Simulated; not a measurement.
# BFH₃InO: two torsions

A grid of calculations on BFH₃InO, SMILES O[B](F)[InH2], to see where the energy is lowest and how it rises around there.

The runs use an electronic-structure code; RKS CAM-B3LYP-D4/def2-SVP.

## 1. The starting structure

SMILES `O[B](F)[InH2]`, 7 atoms, charge 0, spin multiplicity 1.

Atoms are counted from 1 here; the program's logs count them from 0.

Bond lengths: O1–B2 1.360 Å, O1–H5 0.972 Å, B2–F3 1.344 Å, B2–In4 2.300 Å, In4–H6 1.753 Å, In4–H7 1.753 Å. Angles: B2–O1–H5 113.0°, O1–B2–F3 115.2°, O1–B2–In4 129.6°, F3–B2–In4 115.2°, B2–In4–H6 122.0°, B2–In4–H7 123.0°, H6–In4–H7 114.9°.

As a file:

```xyz
7
charge 0, multiplicity 1
O     1.6329   -0.4117    1.1243
B     0.4632   -0.7447    0.5158
F     0.0753   -2.0204    0.6814
In   -0.9506    0.5508   -0.7537
H     1.8847    0.5168    0.9816
H    -2.3779    1.3083   -0.0753
H    -0.7277    0.8010   -2.4742
```

This geometry comes from a loose relaxation at PBE in a small basis, which is not shown.

## 2. The minimum at this level

Contents of input.yaml:

```yaml
crystal:
  periodic: [false, false, false]
  atoms:
    - { symbol: O, position_ang: [1.632943, -0.411678, 1.124331] }
    - { symbol: B, position_ang: [0.463165, -0.744723, 0.515797] }
    - { symbol: F, position_ang: [0.075294, -2.020422, 0.681398] }
    - { symbol: In, position_ang: [-0.950566, 0.550766, -0.753657] }
    - { symbol: H, position_ang: [1.884738, 0.516753, 0.981612] }
    - { symbol: H, position_ang: [-2.37791, 1.308307, -0.075259] }
    - { symbol: H, position_ang: [-0.727664, 0.800988, -2.474222] }
basis:
  gaussian: { orbitals: def2-SVP }
hamiltonian:
  xc: { name: CAM-B3LYP }
  dispersion: d4
output:
  forces: true
relax:
  f_tol: 0.003
  max_steps: 120
```

Command:

```sh
dft run input.yaml --threads 1 --pin off --max-ram 2560MiB --backend cpu --events-out ev --progress --plain --runs-dir out
```

Log:

```text
Warning: RAYON_NUM_THREADS=1 ignored (pool sized by the plan → 1); use --threads N
The last accepted step is kept in <dir> (removed where the run ends without a failure and the disk answers)
Engine: dft, aarch64-unknown-linux-gnu
Functional definition: CAM-B3LYP
  parameter alpha = 0.19
  parameter beta = 0.46
  parameter omega = 0.33/bohr
  parameter ac = 0.81
  exchange = (1 - alpha - beta)*b88_x + beta*b88_x_sr(omega) + alpha*exact_x + beta*exact_x_lr(omega)
  correlation = (1 - ac)*vwn5_c + ac*lyp_c
974 factors; integrals over basis functions are off by at most 3.5e-4 eV
283 factors; integrals over basis functions are off by at most 1.1e-6 eV
mean field evaluation 1: about -10653.9203 eV, gradient 4.8e1 eV
mean field evaluation 2: about -10651.7304 eV, gradient 6.2e1 eV
mean field evaluation 4: about -10658.0949 eV, gradient 2.3e0 eV
mean field evaluation 8: about -10658.1323 eV, gradient 1.1e-1 eV
mean field evaluation 16: about -10658.1323 eV, gradient 2.3e-5 eV
mean field -10658.13233602 eV, -391.6791390071 hartree, gradient 2.3e-5 eV, S^2 0.000000; 0 other end points of the search recorded, 0 dependent functions left out
the calculation of the forces begins
reference -10658.13246517 eV, -391.6791437534 hartree; 23, 23 occupied and 60, 60 virtual orbitals, 974 factors
relax step   1: F+E_penalty+E_count = -10658.22953133 eV  Δ(F+E_penalty+E_count) = +0.000e0 eV  max|allowed force component| = 5.700e-1 eV/Å  Δτ_max = 0.0000 Å  (27 SCF iters, accepted)
these checks for a lower state are left out or cut short: starts, cluster_reference, orbital_swaps, neighbouring_geometries, increment
974 factors; integrals over basis functions are off by at most 3.5e-4 eV
283 factors; integrals over basis functions are off by at most 1.1e-6 eV
mean field -10658.14572103 eV, -391.6796308972 hartree, gradient 2.5e-5 eV, S^2 0.000000; 0 other end points of the search recorded, 0 dependent functions left out
the calculation of the forces begins
reference -10658.14585009 eV, -391.6796356402 hartree; 23, 23 occupied and 60, 60 virtual orbitals, 974 factors
relax step   2: F+E_penalty+E_count = -10658.24353305 eV  Δ(F+E_penalty+E_count) = -1.400e-2 eV  max|allowed force component| = 2.210e-1 eV/Å  Δτ_max = 0.0494 Å  (32 SCF iters, accepted)
these checks for a lower state are left out or cut short: starts, cluster_reference, orbital_swaps, neighbouring_geometries, increment
974 factors; integrals over basis functions are off by at most 3.5e-4 eV
283 factors; integrals over basis functions are off by at most 1.1e-6 eV
mean field -10658.14840589 eV, -391.6797295639 hartree, gradient 2.4e-5 eV, S^2 0.000000; 0 other end points of the search recorded, 0 dependent functions left out
the calculation of the forces begins
reference -10658.14853491 eV, -391.6797343055 hartree; 23, 23 occupied and 60, 60 virtual orbitals, 974 factors
relax step   3: F+E_penalty+E_count = -10658.24605495 eV  Δ(F+E_penalty+E_count) = -2.522e-3 eV  max|allowed force component| = 1.494e-1 eV/Å  Δτ_max = 0.0182 Å  (32 SCF iters, accepted)
these checks for a lower state are left out or cut short: starts, cluster_reference, orbital_swaps, neighbouring_geometries, increment
974 factors; integrals over basis functions are off by at most 3.5e-4 eV
283 factors; integrals over basis functions are off by at most 1.1e-6 eV
mean field evaluation 32: about -10658.1094 eV, gradient 1.8e0 eV
mean field -10658.14970576 eV, -391.6797773332 hartree, gradient 2.4e-5 eV, S^2 0.000000; 0 other end points of the search recorded, 0 dependent functions left out
the calculation of the forces begins
reference -10658.14983486 eV, -391.6797820777 hartree; 23, 23 occupied and 60, 60 virtual orbitals, 974 factors
relax step   4: F+E_penalty+E_count = -10658.24725879 eV  Δ(F+E_penalty+E_count) = -1.204e-3 eV  max|allowed force component| = 7.367e-2 eV/Å  Δτ_max = 0.0159 Å  (31 SCF iters, accepted)
these checks for a lower state are left out or cut short: starts, cluster_reference, orbital_swaps, neighbouring_geometries, increment
974 factors; integrals over basis functions are off by at most 3.5e-4 eV
283 factors; integrals over basis functions are off by at most 1.1e-6 eV
mean field -10658.14944259 eV, -391.6797676619 hartree, gradient 2.4e-5 eV, S^2 0.000000; 0 other end points of the search recorded, 0 dependent functions left out
the calculation of the forces begins
reference -10658.14957182 eV, -391.6797724110 hartree; 23, 23 occupied and 60, 60 virtual orbitals, 974 factors
relax step   5: F+E_penalty+E_count = -10658.24700631 eV  Δ(F+E_penalty+E_count) = +2.525e-4 eV  max|allowed force component| = 1.345e-1 eV/Å  Δτ_max = 0.0078 Å  (31 SCF iters, rejected (line search))
these checks for a lower state are left out or cut short: starts, cluster_reference, orbital_swaps, neighbouring_geometries, increment
974 factors; integrals over basis functions are off by at most 3.5e-4 eV
283 factors; integrals over basis functions are off by at most 1.1e-6 eV
mean field -10658.15024028 eV, -391.6797969767 hartree, gradient 2.7e-5 eV, S^2 0.000000; 0 other end points of the search recorded, 0 dependent functions left out
the calculation of the forces begins
reference -10658.15036942 eV, -391.6798017225 hartree; 23, 23 occupied and 60, 60 virtual orbitals, 974 factors
relax step   6: F+E_penalty+E_count = -10658.24782439 eV  Δ(F+E_penalty+E_count) = -5.656e-4 eV  max|allowed force component| = 3.178e-2 eV/Å  Δτ_max = 0.0038 Å  (25 SCF iters, accepted)
these checks for a lower state are left out or cut short: starts, cluster_reference, orbital_swaps, neighbouring_geometries, increment
974 factors; integrals over basis functions are off by at most 3.5e-4 eV
283 factors; integrals over basis functions are off by at most 1.1e-6 eV
mean field -10658.15044394 eV, -391.6798044608 hartree, gradient 2.4e-5 eV, S^2 0.000000; 0 other end points of the search recorded, 0 dependent functions left out
the calculation of the forces begins
reference -10658.15057307 eV, -391.6798092062 hartree; 23, 23 occupied and 60, 60 virtual orbitals, 974 factors
relax step   7: F+E_penalty+E_count = -10658.24805277 eV  Δ(F+E_penalty+E_count) = -2.284e-4 eV  max|allowed force component| = 1.754e-2 eV/Å  Δτ_max = 0.0069 Å  (32 SCF iters, accepted)
these checks for a lower state are left out or cut short: starts, cluster_reference, orbital_swaps, neighbouring_geometries, increment
974 factors; integrals over basis functions are off by at most 3.5e-4 eV
283 factors; integrals over basis functions are off by at most 1.1e-6 eV
mean field evaluation 64: about -10658.1505 eV, gradient 2.3e-5 eV
mean field -10658.15050480 eV, -391.6798066976 hartree, gradient 2.3e-5 eV, S^2 0.000000; 0 other end points of the search recorded, 0 dependent functions left out
the calculation of the forces begins
reference -10658.15063394 eV, -391.6798114432 hartree; 23, 23 occupied and 60, 60 virtual orbitals, 974 factors
relax step   8: F+E_penalty+E_count = -10658.24810120 eV  Δ(F+E_penalty+E_count) = -4.842e-5 eV  max|allowed force component| = 4.558e-3 eV/Å  Δτ_max = 0.0063 Å  (25 SCF iters, accepted)
these checks for a lower state are left out or cut short: starts, cluster_reference, orbital_swaps, neighbouring_geometries, increment
974 factors; integrals over basis functions are off by at most 3.5e-4 eV
283 factors; integrals over basis functions are off by at most 1.1e-6 eV
mean field -10658.15051092 eV, -391.6798069224 hartree, gradient 9.2e-6 eV, S^2 0.000000; 0 other end points of the search recorded, 0 dependent functions left out
the calculation of the forces begins
reference -10658.15064006 eV, -391.6798116681 hartree; 23, 23 occupied and 60, 60 virtual orbitals, 974 factors
relax step   9: F+E_penalty+E_count = -10658.24810944 eV  Δ(F+E_penalty+E_count) = -8.245e-6 eV  max|allowed force component| = 8.449e-4 eV/Å  Δτ_max = 0.0032 Å  (24 SCF iters, accepted)
974 factors; integrals over basis functions are off by at most 3.5e-4 eV
283 factors; integrals over basis functions are off by at most 1.1e-6 eV
mean field -10658.15051092 eV, -391.6798069224 hartree, gradient 9.2e-6 eV, S^2 0.000000; 1 other end points of the search recorded, 0 dependent functions left out
the calculation of the forces begins
reference -10658.15064006 eV, -391.6798116681 hartree; 23, 23 occupied and 60, 60 virtual orbitals, 974 factors
Total energy: -10658.24823858 eV, -391.6833983476 hartree
Atom 0 at     1.609439    -0.402114     1.107420 Å, force    -0.000185     0.000283     0.000115 eV/Å
Atom 1 at     0.453386    -0.742263     0.509458 Å, force     0.000183     0.000404    -0.000046 eV/Å
Atom 2 at     0.084394    -2.009370     0.677366 Å, force     0.000163    -0.000845     0.000244 eV/Å
Atom 3 at    -0.954203     0.545586    -0.749747 Å, force    -0.000625     0.000002    -0.000651 eV/Å
Atom 4 at     1.878087     0.512417     0.977868 Å, force    -0.000254    -0.000082    -0.000017 eV/Å
Atom 5 at    -2.357820     1.304635    -0.073096 Å, force     0.000466     0.000180     0.000579 eV/Å
Atom 6 at    -0.713284     0.791100    -2.449270 Å, force     0.000252     0.000057    -0.000223 eV/Å
Dipole moment:     0.195088     0.395429    -0.005281 e Å
```

It took 47 s on 1 thread of Arm Neoverse V1, shared host; peak memory 0.19 GiB.

The steps of the relaxation:

```csv
step,energy from step 1 (eV),largest force component (eV/Å)
1,0.0000,0.5700
2,-0.0140,0.2210
3,-0.0165,0.1494
4,-0.0177,0.0737
5,-0.0175,0.1345
6,-0.0183,0.0318
7,-0.0185,0.0175
8,-0.0186,0.0046
9,-0.0186,0.0008
```

Close pairs (by a distance rule), those that changed most:

```
  bond  before (Å)  after (Å)  change (Å)
In4–H6       1.753      1.733      -0.019
In4–H7       1.753      1.734      -0.019
 O1–B2       1.360      1.345      -0.015
B2–In4       2.300      2.286      -0.014
 B2–F3       1.344      1.330      -0.013
 O1–H5       0.972      0.962      -0.011
```

## 3. The grid

First coordinate, dihedral H5–O1–B2–In4: 10 values from −180 to 144 °, periodic. Second coordinate, dihedral O1–B2–In4–H6: 10 values from −180 to 144 °, periodic.

Energies count from the relaxed molecule at the same level. Points are written as (first, second).

Of the runs on the grid, 3 are shown in the steps below; the others differ only in the two coordinates.

## 4. The run at (0°, −108°)

Contents of input.yaml:

```yaml
crystal:
  periodic: [false, false, false]
  atoms:
    - { symbol: O, position_ang: [1.59812, -0.400877, 1.104109] }
    - { symbol: B, position_ang: [0.417188, -0.734838, 0.55312] }
    - { symbol: F, position_ang: [0.082321, -2.016277, 0.678359] }
    - { symbol: In, position_ang: [-0.901825, 0.620343, -0.731073] }
    - { symbol: H, position_ang: [1.904351, 0.494972, 0.933822] }
    - { symbol: H, position_ang: [-2.386585, 1.24581, -0.091986] }
    - { symbol: H, position_ang: [-0.71357, 0.790857, -2.446351] }
basis:
  gaussian: { orbitals: def2-SVP }
hamiltonian:
  xc: { name: CAM-B3LYP }
  dispersion: d4
output:
  forces: true
relax:
  f_tol: 0.02
  max_steps: 50
  escape_saddle: false
  constraints: [{ sites: [4, 0, 1, 3] }, { sites: [0, 1, 3, 5] }]
scf:
  lower_state_search: "off"
```

Command:

```sh
dft run input.yaml --threads 1 --pin off --max-ram 2560MiB --backend cpu --events-out ev --progress --plain --runs-dir out
```

Log:

```text
Warning: RAYON_NUM_THREADS=1 ignored (pool sized by the plan → 1); use --threads N
[... 9 set-up lines as earlier in the session ...]
these checks for a lower state are left out or cut short: stability, starts, cluster_reference, orbital_swaps, neighbouring_geometries, increment
973 factors; integrals over basis functions are off by at most 3.6e-4 eV
283 factors; integrals over basis functions are off by at most 1.2e-6 eV
mean field evaluation 1: about -10653.8583 eV, gradient 4.9e1 eV
mean field evaluation 2: about -10651.9055 eV, gradient 6.2e1 eV
mean field evaluation 4: about -10658.0619 eV, gradient 2.2e0 eV
mean field evaluation 8: about -10658.1002 eV, gradient 1.0e-1 eV
mean field evaluation 16: about -10658.1002 eV, gradient 2.4e-5 eV
mean field -10658.10023072 eV, -391.6779591593 hartree, gradient 8.6e-6 eV, S^2 0.000000; 0 other end points of the search recorded, 0 dependent functions left out
the calculation of the forces begins
reference -10658.10035939 eV, -391.6779638876 hartree; 23, 23 occupied and 60, 60 virtual orbitals, 973 factors
relax step   1: F+E_penalty+E_count = -10658.19796831 eV  Δ(F+E_penalty+E_count) = +0.000e0 eV  max|allowed force component| = 1.670e-1 eV/Å  Δτ_max = 0.0000 Å  (15 SCF iters, accepted)
these checks for a lower state are left out or cut short: stability, starts, cluster_reference, orbital_swaps, neighbouring_geometries, increment
973 factors; integrals over basis functions are off by at most 3.6e-4 eV
283 factors; integrals over basis functions are off by at most 1.2e-6 eV
mean field -10658.13091738 eV, -391.6790868730 hartree, gradient 2.5e-6 eV, S^2 0.000000; 0 other end points of the search recorded, 0 dependent functions left out
the calculation of the forces begins
reference -10658.13104611 eV, -391.6790916040 hartree; 23, 23 occupied and 60, 60 virtual orbitals, 973 factors
relax step   2: F+E_penalty+E_count = -10658.22864642 eV  Δ(F+E_penalty+E_count) = -3.068e-2 eV  max|allowed force component| = 5.159e-1 eV/Å  Δτ_max = 0.1948 Å  (21 SCF iters, accepted)
these checks for a lower state are left out or cut short: stability, starts, cluster_reference, orbital_swaps, neighbouring_geometries, increment
973 factors; integrals over basis functions are off by at most 3.7e-4 eV
283 factors; integrals over basis functions are off by at most 1.2e-6 eV
mean field evaluation 32: about -10658.1336 eV, gradient 1.8e-6 eV
mean field -10658.13359955 eV, -391.6791854412 hartree, gradient 2.1e-6 eV, S^2 0.000000; 0 other end points of the search recorded, 0 dependent functions left out
the calculation of the forces begins
reference -10658.13372840 eV, -391.6791901760 hartree; 23, 23 occupied and 60, 60 virtual orbitals, 973 factors
relax step   3: F+E_penalty+E_count = -10658.23168056 eV  Δ(F+E_penalty+E_count) = -3.034e-3 eV  max|allowed force component| = 4.217e-1 eV/Å  Δτ_max = 0.1845 Å  (21 SCF iters, accepted)
these checks for a lower state are left out or cut short: stability, starts, cluster_reference, orbital_swaps, neighbouring_geometries, increment
973 factors; integrals over basis functions are off by at most 3.6e-4 eV
283 factors; integrals over basis functions are off by at most 1.2e-6 eV
mean field -10658.14478303 eV, -391.6795964264 hartree, gradient 2.3e-6 eV, S^2 0.000000; 0 other end points of the search recorded, 0 dependent functions left out
the calculation of the forces begins
reference -10658.14491179 eV, -391.6796011583 hartree; 23, 23 occupied and 60, 60 virtual orbitals, 973 factors
relax step   4: F+E_penalty+E_count = -10658.24259967 eV  Δ(F+E_penalty+E_count) = -1.092e-2 eV  max|allowed force component| = 1.616e-2 eV/Å  Δτ_max = 0.0402 Å  (22 SCF iters, accepted)
Total energy: -10658.24272843 eV, -391.6831958533 hartree
Atom 0 at     1.598120    -0.400877     1.104109 Å, force     0.055936    -0.117167     0.127046 eV/Å
Atom 1 at     0.417188    -0.734838     0.553120 Å, force     0.067419     0.181250    -0.108082 eV/Å
Atom 2 at     0.004557    -1.974992     0.786821 Å, force     0.014415    -0.013782     0.016160 eV/Å
Atom 3 at    -0.901825     0.620343    -0.731073 Å, force    -0.067881    -0.040894     0.023383 eV/Å
Atom 4 at     1.904351     0.494972     0.933822 Å, force    -0.049335    -0.030812    -0.044157 eV/Å
Atom 5 at    -2.386585     1.245810    -0.091986 Å, force    -0.020551     0.025661    -0.029662 eV/Å
Atom 6 at    -0.508488     1.081654    -2.356042 Å, force    -0.000003    -0.004257     0.015312 eV/Å
Dipole moment:     0.212944     0.372042    -0.033462 e Å
Checks for a lower state left out: stability, starts, cluster_reference, orbital_swaps, neighbouring_geometries, increment
```

Run time: 16 s. Hardware: 1 thread of Arm Neoverse V1, shared host; peak memory 0.17 GiB.

That is 0.13 kcal/mol from the zero.

(Continued in part 2 of 2.)
